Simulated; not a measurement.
# GaP (oS8 Cmcm): the structure under pressure, part 2 of 3

The task, for GaP (oS8 Cmcm): follow the structure under pressure.

DFT r2SCAN, scalar-relativistic, plane waves, PAW.

### 3 Cell and atoms relaxed at 18 GPa

It takes the final geometry of step 2.

The input, input.yaml:

```yaml
crystal:
  lattice:
    - [2.4102185277, -2.4524829647, 0.0]
    - [2.4102185277, 2.4524829647, 0.0]
    - [0.0, 0.0, 4.7582096893]
  atoms:
    - { symbol: Ga, position: [0.2963854546, 0.7036145454, 0.25] }
    - { symbol: Ga, position: [0.7036145454, 0.2963854546, 0.75] }
    - { symbol: P, position: [0.7916381483, 0.2083618517, 0.25] }
    - { symbol: P, position: [0.2083618517, 0.7916381483, 0.75] }
scf:
  occupations: { method: gaussian, width: 0.1 }
output:
  forces: true
  stress: true
  eigenvalues: true
hamiltonian:
  xc: r2scan
basis:
  ecutwfc: 500
kpoints:
  mp_grid: { grid: [14, 14, 12] }
relax:
  f_tol: 0.005
  max_steps: 60
  cell: { stress_tol: 0.05, p_target: 18 }
```

Launch:

```bash
$ dft run input.yaml --threads 4 --pin off --max-ram 10240MiB --backend cpu --events-out ev --progress --plain --runs-dir out
```

The program printed:

```text
Warning: RAYON_NUM_THREADS=4 ignored (pool sized by the plan → 4); use --threads N
Engine: dft, x86_64-unknown-linux-gnu
Pseudopotentials: kind: paw
Pseudopotential: Ga, paw, valence charge 13, recommended cutoff 500 eV (meta_gga), Ga.paw
Pseudopotential: P, paw, valence charge 5, recommended cutoff 500 eV (meta_gga), P.paw
Functional definition: r2SCAN
  parameter k0 = 0.174
  parameter k1 = 0.065
  parameter a1 = 4.9479
  exchange = r2scan_x(k0 = k0, k1 = k1, a1 = a1)
  correlation = r2scan_c
Crystal: 4 atoms, lattice volume = 56.252 Å³
Basis set: ecut = 500 eV, 1457 PW (Γ), exchange–correlation on 108×108×144 points (64 copies of the dense FFT grid, shifted against one another)
Bands: 22, of which v1, the nominal top of the filled ones, is band 18 counted from 1 (17 counted from 0)
Symmetry: 8 space group operations
Space group: Cmcm (ITA 63), of the structure as read, at distance tolerance 3.8e-5 Å
k-points: 399 of 2352
Non-local potential: Ga, projectors of the file, l = 0: 2, l = 1: 2, l = 2: 3, l = 3: 1
Non-local potential: P, projectors of the file, l = 0: 2, l = 1: 2, l = 2: 2
PAW form: soft (Blöchl's): semilocal exchange-correlation on the pseudo side does not see the compensation charge
PAW frozen core: Ga, regenerated for the run's functional (the file was generated under x = pbe(κ = 0.804, μ = 0.2195149727645171), c = pbe(β = 0.06672455060314922))
PAW frozen core: P, regenerated for the run's functional (the file was generated under x = pbe(κ = 0.804, μ = 0.2195149727645171), c = pbe(β = 0.06672455060314922))
PAW one-centre angular grid: Ga, 590 points (default); XC on 160 Gauss nodes
PAW one-centre angular grid: P, 302 points (default); XC on 160 Gauss nodes
Initial density: superposition of atomic densities (neutral atoms: chi_scale 0, normalization atom), corrected by the library's trained network
Initial wavefunctions: pseudopotential atomic-orbital guess
Functional: x = r2scan, c = r2scan; τ floored in thin density (d = 2e-4 eV/Å³)
SCF iter   1: F=—  HF=-9098.157038 eV  |F-HF|=—  |Δ(HF+E_count)|=         —  Δρ=8.47e-3  dr2=2.41e-2  dr2_τ=2.14e-2  ethr=1.77e-3  ⟨swp⟩=6.2  Hψ=43276  notcnv=0
preconditioner: auto → Kerker (q_TF=auto, 2.533 Å⁻¹)  [metal: Δε(μ)=0.008 eV  Ē_g=15.071 eV  σ=0.100 eV  W_gap=0.04  n_scr=14 (ndim 8)  ℏωp=29.7 eV  f_vac=0.000  D(μ)=1.35/eV (n_scr^D=6)]
SCF iter   2: F=—  HF=-9098.252001 eV  |F-HF|=—  |Δ(HF+E_count)|=   9.50e-2  Δρ=2.92e-3  dr2=2.59e-3  dr2_τ=2.34e-4  ethr=6.70e-5  ⟨swp⟩=2.0  Hψ=20742  notcnv=0  defer=6
SCF iter   3: F=—  HF=-9098.252088 eV  |F-HF|=—  |Δ(HF+E_count)|=   8.71e-5  Δρ=2.46e-3  dr2=1.64e-3  dr2_τ=4.72e-5  ethr=7.18e-6  ⟨swp⟩=2.0  Hψ=12776  notcnv=0  defer=6
SCF iter   4: F=—  HF=-9098.252674 eV  |F-HF|=—  |Δ(HF+E_count)|=   5.86e-4  Δρ=2.65e-4  dr2=2.04e-5  dr2_τ=4.05e-6  ethr=4.56e-6  ⟨swp⟩=2.0  Hψ=11952  notcnv=0  defer=6
SCF iter   5: F=—  HF=-9098.252695 eV  |F-HF|=—  |Δ(HF+E_count)|=   2.07e-5  Δρ=1.08e-4  dr2=3.86e-6  dr2_τ=2.70e-7  ethr=5.66e-8  ⟨swp⟩=2.0  Hψ=12092  notcnv=0  defer=6
SCF iter   6: F=—  HF=-9098.252698 eV  |F-HF|=—  |Δ(HF+E_count)|=   2.74e-6  Δρ=1.96e-5  dr2=1.91e-7  dr2_τ=2.61e-9  ethr=1.07e-8  ⟨swp⟩=2.0  Hψ=12065  notcnv=0  defer=6
SCF iter   7: F=-9098.252698 eV  HF=-9098.252698 eV  |F-HF|=4.04e-10  |Δ(HF+E_count)|=   1.42e-7  Δρ=3.61e-6  dr2=5.90e-9  dr2_τ=5.62e-10  ethr=2.78e-10  ⟨swp⟩=5.7  Hψ=37961  notcnv=0
SCF 1 converged in 7 iterations: F = -9098.252698 eV  dr2 = 5.90e-9
relax step   1: F+E_penalty+E_count = -9098.25269788 eV  Δ(F+E_penalty+E_count) = +0.000e0 eV  max|allowed force component| = 1.227e-3 eV/Å  Δτ_max = 0.0000 Å  P = +23.986 GPa  Ω = 56.252 Å³  (7 SCF iters, dr2 threshold 1.00e-7 eV, accepted)
Crystal: 4 atoms, lattice volume = 58.093 Å³
Basis set: ecut = 500 eV, 1481 PW (Γ), exchange–correlation on 108×108×144 points (64 copies of the dense FFT grid, shifted against one another)
Initial density: handed on by an earlier stage of this run
Initial wavefunctions: those handed on with the density
iter 1 solved again at ethr=3.75e-6 eV; its pass at ethr=3.10e-3 eV (dr2=1.35e-3 eV) is discarded
SCF iter   1: F=—  HF=-9098.470268 eV  |F-HF|=—  |Δ(HF+E_count)|=         —  Δρ=2.44e-3  dr2=1.37e-3  dr2_τ=6.95e-3  ethr=3.75e-6  ⟨swp⟩=2.6  Hψ=56843  notcnv=0
preconditioner: auto → Kerker (q_TF=auto, 2.519 Å⁻¹)  [metal: Δε(μ)=0.004 eV  Ē_g=14.845 eV  σ=0.100 eV  W_gap=0.02  n_scr=14 (ndim 8)  ℏωp=29.2 eV  f_vac=0.000  D(μ)=1.47/eV (n_scr^D=6)]
SCF iter   2: F=—  HF=-9098.494749 eV  |F-HF|=—  |Δ(HF+E_count)|=   2.45e-2  Δρ=1.86e-3  dr2=1.56e-3  dr2_τ=3.54e-5  ethr=3.75e-6  ⟨swp⟩=2.2  Hψ=16498  notcnv=0
SCF iter   3: F=—  HF=-9098.494704 eV  |F-HF|=—  |Δ(HF+E_count)|=   4.48e-5  Δρ=8.98e-4  dr2=3.80e-4  dr2_τ=2.18e-6  ethr=3.75e-6  ⟨swp⟩=2.4  Hψ=11791  notcnv=0
SCF iter   4: F=—  HF=-9098.494771 eV  |F-HF|=—  |Δ(HF+E_count)|=   6.69e-5  Δρ=2.01e-4  dr2=2.07e-5  dr2_τ=3.47e-7  ethr=1.06e-6  ⟨swp⟩=2.0  Hψ=15862  notcnv=0
SCF iter   5: F=—  HF=-9098.494758 eV  |F-HF|=—  |Δ(HF+E_count)|=   1.30e-5  Δρ=1.11e-4  dr2=5.88e-6  dr2_τ=8.83e-8  ethr=5.76e-8  ⟨swp⟩=2.0  Hψ=15994  notcnv=0
SCF iter   6: F=—  HF=-9098.494759 eV  |F-HF|=—  |Δ(HF+E_count)|=   5.84e-7  Δρ=3.08e-5  dr2=5.80e-7  dr2_τ=6.07e-9  ethr=1.63e-8  ⟨swp⟩=2.1  Hψ=15859  notcnv=0
SCF iter   7: F=-9098.494759 eV  HF=-9098.494759 eV  |F-HF|=7.05e-9  |Δ(HF+E_count)|=   1.26e-7  Δρ=5.16e-6  dr2=1.37e-8  dr2_τ=1.61e-10  ethr=1.11e-9  ⟨swp⟩=6.2  Hψ=41132  notcnv=0
SCF 2 converged in 7 iterations: F = -9098.494759 eV  dr2 = 1.37e-8
relax step   2: F+E_penalty+E_count = -9098.49475893 eV  Δ(F+E_penalty+E_count) = -2.421e-1 eV  max|allowed force component| = 2.614e-2 eV/Å  Δτ_max = 0.0177 Å  P = +18.267 GPa  Ω = 58.093 Å³  energy of the carried Pulay correction = -6.840e-4 eV  (7 SCF iters, dr2 threshold 4.00e-7 eV, accepted)
Crystal: 4 atoms, lattice volume = 58.272 Å³
iter 1 solved again at ethr=1.22e-6 eV; its pass at ethr=3.10e-3 eV (dr2=4.38e-4 eV) is discarded
SCF iter   1: F=—  HF=-9098.513669 eV  |F-HF|=—  |Δ(HF+E_count)|=         —  Δρ=1.49e-3  dr2=4.27e-4  dr2_τ=1.57e-3  ethr=1.22e-6  ⟨swp⟩=2.4  Hψ=50063  notcnv=0
preconditioner: auto → Kerker (q_TF=auto, 2.518 Å⁻¹)  [metal: Δε(μ)=0.002 eV  Ē_g=14.820 eV  σ=0.100 eV  W_gap=0.01  n_scr=14 (ndim 8)  ℏωp=29.2 eV  f_vac=0.000  D(μ)=1.53/eV (n_scr^D=6)]
SCF iter   2: F=—  HF=-9098.516244 eV  |F-HF|=—  |Δ(HF+E_count)|=   2.57e-3  Δρ=9.47e-4  dr2=1.83e-4  dr2_τ=1.91e-6  ethr=1.19e-6  ⟨swp⟩=2.0  Hψ=15744  notcnv=0
SCF iter   3: F=—  HF=-9098.516298 eV  |F-HF|=—  |Δ(HF+E_count)|=   5.39e-5  Δρ=3.64e-4  dr2=4.14e-5  dr2_τ=3.10e-7  ethr=5.07e-7  ⟨swp⟩=2.0  Hψ=11675  notcnv=0
SCF iter   4: F=—  HF=-9098.516316 eV  |F-HF|=—  |Δ(HF+E_count)|=   1.80e-5  Δρ=8.32e-5  dr2=4.48e-6  dr2_τ=3.64e-8  ethr=1.15e-7  ⟨swp⟩=2.9  Hψ=16362  notcnv=0
SCF iter   5: F=—  HF=-9098.516316 eV  |F-HF|=—  |Δ(HF+E_count)|=   3.86e-7  Δρ=5.02e-5  dr2=1.50e-6  dr2_τ=9.41e-9  ethr=1.24e-8  ⟨swp⟩=2.8  Hψ=15823  notcnv=0
SCF iter   6: F=-9098.516316 eV  HF=-9098.516316 eV  |F-HF|=4.66e-8  |Δ(HF+E_count)|=   1.20e-7  Δρ=2.18e-5  dr2=3.60e-7  dr2_τ=2.09e-9  ethr=1.11e-9  ⟨swp⟩=4.9  Hψ=42995  notcnv=0
SCF 3 converged in 6 iterations: F = -9098.516316 eV  dr2 = 3.60e-7
relax step   3: F+E_penalty+E_count = -9098.51631553 eV  Δ(F+E_penalty+E_count) = -2.156e-2 eV  max|allowed force component| = 3.250e-2 eV/Å  Δτ_max = 0.0117 Å  P = +17.869 GPa  Ω = 58.272 Å³  energy of the carried Pulay correction = -7.501e-4 eV  (6 SCF iters, dr2 threshold 4.00e-7 eV, accepted)
[... 13 lines left out ...]
relax step   4: F+E_penalty+E_count = -9098.59639287 eV  Δ(F+E_penalty+E_count) = -8.008e-2 eV  max|allowed force component| = 7.271e-2 eV/Å  Δτ_max = 0.0888 Å  P = +16.708 GPa  Ω = 58.934 Å³  energy of the carried Pulay correction = -9.943e-4 eV  (8 SCF iters, dr2 threshold 4.00e-7 eV, accepted)
[... 13 lines left out ...]
relax step   5: F+E_penalty+E_count = -9098.65041253 eV  Δ(F+E_penalty+E_count) = -5.402e-2 eV  max|allowed force component| = 1.545e-1 eV/Å  Δτ_max = 0.1530 Å  P = +15.390 GPa  Ω = 59.491 Å³  energy of the carried Pulay correction = -1.202e-3 eV  (8 SCF iters, dr2 threshold 4.00e-7 eV, rejected (line search))
[... 16 lines left out ...]
relax step   6: F+E_penalty+E_count = -9098.57034534 eV  Δ(F+E_penalty+E_count) = +2.605e-2 eV  max|allowed force component| = 1.995e-2 eV/Å  Δτ_max = 0.0765 Å  P = +17.829 GPa  Ω = 58.620 Å³  energy of the carried Pulay correction = -8.859e-4 eV  (11 SCF iters, accepted)
[... 11 lines left out ...]
relax step   7: F+E_penalty+E_count = -9098.56487673 eV  Δ(F+E_penalty+E_count) = +5.469e-3 eV  max|allowed force component| = 2.837e-3 eV/Å  Δτ_max = 0.0254 Å  P = +18.015 GPa  Ω = 58.566 Å³  energy of the carried Pulay correction = -8.669e-4 eV  (7 SCF iters, dr2 threshold 2.11e-7 eV, accepted)
[... 14 lines left out ...]
relax step   8: F+E_penalty+E_count = -9098.56470744 eV  Δ(F+E_penalty+E_count) = +1.693e-4 eV  max|allowed force component| = 4.745e-4 eV/Å  Δτ_max = 0.0079 Å  P = +18.023 GPa  Ω = 58.564 Å³  energy of the carried Pulay correction = -8.662e-4 eV  (10 SCF iters, accepted)
Initial wavefunctions: pseudopotential atomic-orbital guess (no wavefunctions were taken with the density)
iter 1 solved again at ethr=1.34e-7 eV; its pass at ethr=3.10e-3 eV (dr2=4.82e-5 eV) is discarded
SCF iter   1: F=—  HF=-9098.565553 eV  |F-HF|=—  |Δ(HF+E_count)|=         —  Δρ=1.87e-4  dr2=1.21e-6  dr2_τ=7.42e-7  ethr=1.34e-7  ⟨swp⟩=3.4  Hψ=68515  notcnv=0
SCF iter   2: F=—  HF=-9098.565637 eV  |F-HF|=—  |Δ(HF+E_count)|=   8.49e-5  Δρ=1.04e-4  dr2=9.34e-7  dr2_τ=1.21e-6  ethr=3.36e-9  ⟨swp⟩=2.0  Hψ=16063  notcnv=0
SCF iter   3: F=—  HF=-9098.565668 eV  |F-HF|=—  |Δ(HF+E_count)|=   3.02e-5  Δρ=2.27e-5  dr2=4.18e-8  dr2_τ=6.04e-8  ethr=2.59e-9  ⟨swp⟩=2.0  Hψ=15557  notcnv=0
SCF iter   4: F=—  HF=-9098.565669 eV  |F-HF|=—  |Δ(HF+E_count)|=   1.32e-6  Δρ=6.08e-6  dr2=5.66e-9  dr2_τ=3.75e-9  ethr=1.16e-10  ⟨swp⟩=2.0  Hψ=15993  notcnv=0
SCF iter   5: F=—  HF=-9098.565669 eV  |F-HF|=—  |Δ(HF+E_count)|=   1.01e-7  Δρ=1.77e-6  dr2=6.88e-10  dr2_τ=6.92e-11  ethr=1.57e-11  ⟨swp⟩=2.0  Hψ=15988  notcnv=0
SCF iter   6: F=—  HF=-9098.565669 eV  |F-HF|=—  |Δ(HF+E_count)|=   1.24e-9  Δρ=1.01e-6  dr2=1.97e-10  dr2_τ=6.88e-11  ethr=1.91e-12  ⟨swp⟩=2.1  Hψ=16029  notcnv=0
SCF iter   7: F=-9098.565669 eV  HF=-9098.565669 eV  |F-HF|=3.64e-12  |Δ(HF+E_count)|=   1.69e-9  Δρ=9.09e-8  dr2=5.71e-12  dr2_τ=7.79e-14  ethr=1.00e-12  ⟨swp⟩=4.1  Hψ=41893  notcnv=0
SCF 9 converged in 7 iterations: F = -9098.565669 eV  dr2 = 5.71e-12
relax step   9: F+E_penalty+E_count = -9098.56566901 eV  Δ(F+E_penalty+E_count) = -9.616e-4 eV  max|allowed force component| = 4.743e-4 eV/Å  Δτ_max = 0.0000 Å  P = +18.032 GPa  Ω = 58.564 Å³  stress off target by 4.00e-2 GPa  SCF on the basis re-selected at this cell (its energy is not comparable with the rows above)  (7 SCF iters)
basis re-selected at this cell: Δ(F+E_penalty+E_count) = -9.616e-4 eV, ΔP = +0.009 GPa vs the last step (what re-selecting the basis moved, of the pressure what is left beyond the Pulay correction that the steps carried, after the strain that the cell walked since its last selection, with what the two solves' SCF thresholds leave and, on support functions, any second-order correction that the steps lacked; it is no measure of the basis error at this ecutwfc). This SCF's stress stands 4.00e-2 GPa from its target on what of the cell is left free (relax.cell.stress_tol is 5.00e-2 GPa) and its largest allowed force component is 4.74e-4 eV/Å (relax.f_tol is 5.00e-3 eV/Å): within both
SCF converged after 7 iterations
Free energy (F): -9098.565669 eV
Harris-Foulkes:  -9098.565669 eV  (|F-HF|=3.64e-12)
Internal energy: -9098.556811 eV  (E = F + TS)
E sigma→0 (E₀):  -9098.561240 eV
Entropy (-TS):   -0.008858 eV (-2.214 meV/atom)
Fermi energy:    11.671421 eV
--- Per-component energies (eV) ---
  E_band       = 14.872879
  E_kinetic    = 380.689783
  E_local      = -3740.041939  (includes V_loc(G=0)·N_el)
  E_nonlocal   = 922.060349
  E_hartree    = 1780.245777
  E_xc         = -246.279622
  E_vxc        = -255.937557  (∫ρ·V_xc dr)
  E_paw        = -5159.080442  (= ΣΔE_a)
  E_vpaw       = -864.697234  (= ΣTr[D̂ρ^β])
  E_aug_tail   = -0.000071  (compensation charges beyond the density's cutoff)
  E_vtau       = 12.308090  (kinetic-family band-sum trace: ∫τ·v_τ [+ j·A + Jᵃ·Aᵃ] dr)
  E_ewald      = -3034.662822
  E_core_change = -1.487824  (= ΣΔE_core)
  E_smearing   = -0.008858  (= −TS)
  E_closure    = -0.000000  (closes the sum)
  Σ components = -9098.565669   (vs F -9098.565669, Δ=0.00e0)
--- Forces (eV/Å), atoms counted from 1 ---
  atom   1  Ga    -0.00000000     0.00024254     0.00000000
  atom   2  Ga     0.00000000    -0.00024254    -0.00000000
  atom   3  P     -0.00000000     0.00047435     0.00000000
  atom   4  P      0.00000000    -0.00047435    -0.00000000
  max |Σ_I F_I| component: 1.08e-19 eV/Å
--- Stress (GPa, compression-positive) ---
       18.025624      -0.000000       0.000000
       -0.000000      18.040043       0.000000
        0.000000       0.000000      18.030482
  P = ⅓ Tr σ = 18.0320 GPa (180.320 kbar)
--- Band table (eV; the first three rows and the last of 399) ---
  k-point 0: bands = ["-4.2225", "-3.8348", "-3.8194", "-3.8193", "-3.7748", "-3.7748", "-3.7746", "-3.7719", "-3.6623", "-3.6623", "-3.6582", "1.5073", "4.3576", "8.2084", "8.2094", "8.7487", "11.5752", "11.5817", "11.5824", "14.8596", "15.5085", "18.9730"]
  k-point 1: bands = ["-4.2151", "-3.8337", "-3.8230", "-3.8185", "-3.7756", "-3.7731", "-3.7731", "-3.7727", "-3.6645", "-3.6644", "-3.6156", "1.2105", "4.7019", "8.2489", "8.2498", "8.8180", "11.3796", "11.4883", "11.4891", "14.8985", "15.7690", "18.8016"]
  k-point 2: bands = ["-4.1935", "-3.8388", "-3.8307", "-3.8162", "-3.7786", "-3.7751", "-3.7682", "-3.7682", "-3.6708", "-3.6708", "-3.4827", "0.5711", "5.4708", "8.3693", "8.3702", "9.0390", "10.9078", "11.2303", "11.2311", "15.0151", "16.3941", "18.3647"]
  k-point 398: bands = ["-4.1098", "-4.1098", "-3.8320", "-3.8320", "-3.7572", "-3.7572", "-3.7572", "-3.7572", "-3.6624", "-3.6624", "1.8106", "1.8106", "5.1317", "5.1317", "5.8255", "5.8255", "5.8256", "5.8256", "15.0359", "15.0359", "17.0092", "17.0092"]
--- Relaxed structure (8 steps of the walk, 7 accepted, 1 SCFs on fresh bases) ---
  F+E_penalty+E_count = -9098.56566901 eV   max|allowed force component| = 4.743e-4 eV/Å   (the final SCF, on the basis selected at the relaxed cell)
  cell:  # Å, volume = 58.5642 Å³
    - [2.4468421525412163, -2.446700122337201, 1.1235397562727288e-32]
    - [2.4468421525412163, 2.446700122337201, 4.303982098750808e-32]
    - [5.16603353791173e-32, 3.085283728380628e-32, 4.891203155478995]
  atoms:
    - { symbol: Ga, position: [0.25028979717771893, 0.7497102028222811, 0.25] }
    - { symbol: Ga, position: [0.7497102028222811, 0.25028979717771893, 0.75] }
    - { symbol: P, position: [0.7502627381571387, 0.24973726184286127, 0.25] }
    - { symbol: P, position: [0.24973726184286127, 0.7502627381571387, 0.75] }
```

Wall time 3.4 min (4 threads of Intel Xeon at 2.70GHz, shared host); peak memory 0.97 GiB.

Relaxation path:

| step | energy from step 1 (eV/cell) | largest force component (eV/Å) | pressure (GPa) | volume (Å³) |
| --- | --- | --- | --- | --- |
| 1 | 0.0000 | 0.0012 | 23.99 | 56.25 |
| 2 | -0.2421 | 0.0261 | 18.27 | 58.09 |
| 3 | -0.2636 | 0.0325 | 17.87 | 58.27 |
| 4 | -0.3437 | 0.0727 | 16.71 | 58.93 |
| 5 | -0.3977 | 0.1545 | 15.39 | 59.49 |
| 6 | -0.3176 | 0.0199 | 17.83 | 58.62 |
| 7 | -0.3122 | 0.0028 | 18.02 | 58.57 |
| 8 | -0.3120 | 0.0005 | 18.02 | 58.56 |
| 9 | -0.3130 | 0.0005 | 18.03 | 58.56 |

Step 1 is the start. Step 9 repeats the geometry before it on a plane-wave basis chosen anew for that cell, so its energy need not be comparable with the rows above. Step 5 was tried and not accepted.

Lengths and angles in the start's conventional setting:

«Before» is this run's own start.

|  | before | after | change |
| --- | --- | --- | --- |
| a (Å) | 4.820 | 4.894 | +1.5 % |
| b (Å) | 4.905 | 4.893 | -0.2 % |
| c (Å) | 4.758 | 4.891 | +2.8 % |
| volume (Å³/atom) | 14.06 | 14.64 | +4.1 % |
| shortest distance (Å) | 2.410 | 2.446 | +1.5 % |
| space group (0.01 Å) | Cmcm | Fm-3m | changed |

The run keeps the 8 symmetry operations of the start, so it could not have lowered the symmetry.

[end of part 2 of 3]
